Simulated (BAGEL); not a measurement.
**CrO3 (chromic anhydride): PBE0/def2-SVP (density fitting with qzvpp-jkfit)**

What is the energy change on altering one bond length of CrO3 (chromic anhydride) at PBE0/def2-SVP (density fitting with qzvpp-jkfit)? 

The calculation is run with BAGEL 1.2.2.

8 further runs of the same task are left out: 7 that didn't finish, 1 set aside as unsound or not needed.

## 1. The system as given

CrO3 has 4 atoms, charge 0, and is taken as a singlet. As SMILES, `[O]=[Cr](=[O])=[O]`. Geometry: a GFN2-xTB relaxation, a rough one for these elements and not checked as a minimum.

Bond lengths: O1–Cr2 1.558 Å, Cr2–O3 1.558 Å, Cr2–O4 1.558 Å. Angles: O1–Cr2–O3 112.0°, O1–Cr2–O4 111.9°, O3–Cr2–O4 112.0°.

## 2. A single-point energy at PBE0/def2-SVP (density fitting with qzvpp-jkfit)

File input.json:

```json
{ "bagel": [

{
  "title": "molecule",
  "basis": "svp",
  "df_basis": "qzvpp-jkfit",
  "angstrom": true,
  "geometry": [
    { "atom": "O", "xyz": [   -1.142520,   -0.593330,    0.760790 ] },
    { "atom": "Cr", "xyz": [    0.046860,    0.254560,    0.218400 ] },
    { "atom": "O", "xyz": [    1.374790,   -0.560010,    0.182860 ] },
    { "atom": "O", "xyz": [   -0.279120,    0.898790,   -1.162050 ] }
  ]
},
{ "title": "ks", "xc_func": "pbe0" },
{ "title": "print", "file": "orbitals.molden", "orbitals": true }

]}
```

On the command line:

```
$ BAGEL_NUM_THREADS=1 BAGEL input.json > input.out
```

Standard output:

```text
* using 1 threads per process

  ===============================================================
  ===============================================================

  *** Geometry ***

  { "atom" : "O", "xyz" : [     -2.159050,     -1.121231,      1.437685 ] },
  { "atom" : "Cr", "xyz" : [      0.088553,      0.481049,      0.412716 ] },
  { "atom" : "O", "xyz" : [      2.597977,     -1.058266,      0.345555 ] },
  { "atom" : "O", "xyz" : [     -0.527460,      1.698467,     -2.195956 ] },

  Number of auxiliary basis functions:      495

  Since a DF basis is specified, we compute 2- and 3-index integrals:
    o Being stored without compression. Storage requirement is 0.021 GB

  Number of basis functions:       73
  Number of electrons      :       48

    * METHOD: MOLECULE                             1.01

  *** Kohn-Sham DFT ***

    * Removing 6937 points whose weight is below 1.00e-10
    * Grid points: 52687

  === Nuclear Repulsion ===
   234.9661862786

       - DIIS with orbital gradients will be used.

  === KS iteration (pbe0 / svp) ===
      0      -1141.17190774          0.32158588           1.03
      1      -1185.50440669          0.22686686           0.65
      2      -1144.23827170          0.32132980           0.44
      3      -1245.30357434          0.14999248           0.37
      4      -1266.50533931          0.07213962           0.36
      5      -1268.57154460          0.04480708           0.59
      6      -1267.86342612          0.05432708           0.43
      7      -1268.22681081          0.05487024           0.44
      8      -1268.43323951          0.05053797           0.48
      9      -1268.79876250          0.03491756           0.43
     10      -1268.72612353          0.04352282           0.51
     11      -1269.30495366          0.00716051           0.63
     12      -1269.29321855          0.00909932           0.40
     13      -1269.31957416          0.00327409           0.45
     14      -1269.32222404          0.00072649           0.35
     15      -1269.32236935          0.00032852           0.52
     16      -1269.32241145          0.00004621           0.49
     17      -1269.32241229          0.00001451           0.39
     18      -1269.32241237          0.00000414           0.61
     19      -1269.32241238          0.00000294           0.67
     20      -1269.32241238          0.00000119           0.58
     21      -1269.32241238          0.00000078           0.40
     22      -1269.32241238          0.00000022           0.55
     23      -1269.32241238          0.00000016           0.41
     24      -1269.32241238          0.00000015           0.40
     25      -1269.32241238          0.00000006           0.46
     26      -1269.32241238          0.00000008           0.45
     27      -1269.32241238          0.00000004           0.36
     28      -1269.32241238          0.00000001           0.64
    * SCF iteration converged.

    * Permanent dipole moment:
           (   -0.191295,    -1.042290,    -0.893884) a.u.

    * METHOD: KS                                  15.79

    * METHOD: PRINT                                0.02

  ===============================================================
```

Run time: 18 s. Hardware: 1 thread of Intel Xeon at 2.50GHz (Skylake/Cascade Lake), shared host.

## 3. The distorted shape at the same level

File calc.json:

```json
{ "bagel": [

{
  "title": "molecule",
  "basis": "svp",
  "df_basis": "qzvpp-jkfit",
  "angstrom": true,
  "geometry": [
    { "atom": "O", "xyz": [   -1.320900,   -0.720495,    0.842136 ] },
    { "atom": "Cr", "xyz": [    0.046860,    0.254560,    0.218400 ] },
    { "atom": "O", "xyz": [    1.374790,   -0.560010,    0.182860 ] },
    { "atom": "O", "xyz": [   -0.279120,    0.898790,   -1.162050 ] }
  ]
},
{
  "title": "ks",
  "xc_func": "pbe0"
},
{
  "title": "print",
  "file": "orbitals.molden",
  "orbitals": true
}

]}
```

On the command line:

```
$ BAGEL_NUM_THREADS=1 BAGEL calc.json > calc.out
```

Standard output:

```text
* using 1 threads per process

  ===============================================================
  ===============================================================

  *** Geometry ***

  { "atom" : "O", "xyz" : [     -2.496139,     -1.361538,      1.591406 ] },
  { "atom" : "Cr", "xyz" : [      0.088553,      0.481049,      0.412716 ] },
  { "atom" : "O", "xyz" : [      2.597977,     -1.058266,      0.345555 ] },
  { "atom" : "O", "xyz" : [     -0.527460,      1.698467,     -2.195956 ] },

  Number of auxiliary basis functions:      495

  Since a DF basis is specified, we compute 2- and 3-index integrals:
    o Being stored without compression. Storage requirement is 0.021 GB

  Number of basis functions:       73
  Number of electrons      :       48

    * METHOD: MOLECULE                             0.83

  *** Kohn-Sham DFT ***

    * Removing 6682 points whose weight is below 1.00e-10
    * Grid points: 52942

  === Nuclear Repulsion ===
   224.6053744127

       - DIIS with orbital gradients will be used.

  === KS iteration (pbe0 / svp) ===
      0      -1138.51335690          0.31150692           0.74
      1      -1183.02999661          0.21762225           0.41
      2      -1142.10114081          0.31364898           0.39
      3      -1242.97365981          0.15170296           0.38
      4      -1267.37843669          0.05465174           0.49
      5      -1260.27092490          0.10122398           0.44
      6      -1268.74277541          0.03657171           0.34
      7      -1268.66724690          0.03197188           0.39
      8      -1268.92402728          0.03277359           0.35
      9      -1269.14878210          0.01650673           0.35
     10      -1268.94421718          0.02768898           0.42
     11      -1269.25370343          0.00857937           0.39
     12      -1269.28300083          0.00137776           0.41
     13      -1269.28349601          0.00103071           0.42
     14      -1269.28308603          0.00168409           0.39
     15      -1269.28381734          0.00032740           0.33
     16      -1269.28384609          0.00016621           0.42
     17      -1269.28385859          0.00003961           0.45
     18      -1269.28386002          0.00003236           0.39
     19      -1269.28386046          0.00001746           0.35
     20      -1269.28386090          0.00001017           0.33
     21      -1269.28386078          0.00002420           0.37
     22      -1269.28386096          0.00000354           0.39
     23      -1269.28386096          0.00000463           0.51
     24      -1269.28386096          0.00000455           0.41
     25      -1269.28386097          0.00000153           0.30
     26      -1269.28386097          0.00000032           0.44
     27      -1269.28386097          0.00000061           0.39
     28      -1269.28386097          0.00000071           0.44
     29      -1269.28386097          0.00000016           0.37
     30      -1269.28386097          0.00000025           0.38
     31      -1269.28386097          0.00000039           0.43
     32      -1269.28386097          0.00000007           0.39
     33      -1269.28386097          0.00000002           0.52
     34      -1269.28386097          0.00000004           0.48
     35      -1269.28386097          0.00000001           0.38
     36      -1269.28386097          0.00000001           0.38
     37      -1269.28386097          0.00000000           0.38
    * SCF iteration converged.

    * Permanent dipole moment:
           (   -0.483617,    -1.198829,    -0.704377) a.u.

    * METHOD: KS                                  16.31

    * METHOD: PRINT                                0.01

  ===============================================================
```

Wall time 18 s (1 thread of Intel Xeon at 2.50GHz (Skylake/Cascade Lake), shared host).

## 4. What came out

At PBE0/def2-SVP (density fitting with qzvpp-jkfit):

| quantity | value |
| --- | --- |
| first shape: total energy | -1269.32241 Eh |
| first shape: dipole moment | 3.52 D |
| first shape: HOMO energy | -9.11 eV |
| first shape: LUMO energy | -5.04 eV |
| first shape: HOMO–LUMO gap | 4.06 eV |
| distorted shape: total energy | -1269.28386 Eh |
| distorted shape: dipole moment | 3.74 D |
| distorted shape: HOMO energy | -8.74 eV |
| distorted shape: LUMO energy | -5.37 eV |
| distorted shape: HOMO–LUMO gap | 3.37 eV |
| energy change with the O1–Cr2 bond stretched from 1.558 to 1.792 Å | 1.049 eV |

With the O1–Cr2 bond stretched from 1.558 to 1.792 Å the energy rises by 1.05 eV (24 kcal/mol). The first shape isn't relaxed at this level, so the change isn't measured from a minimum.
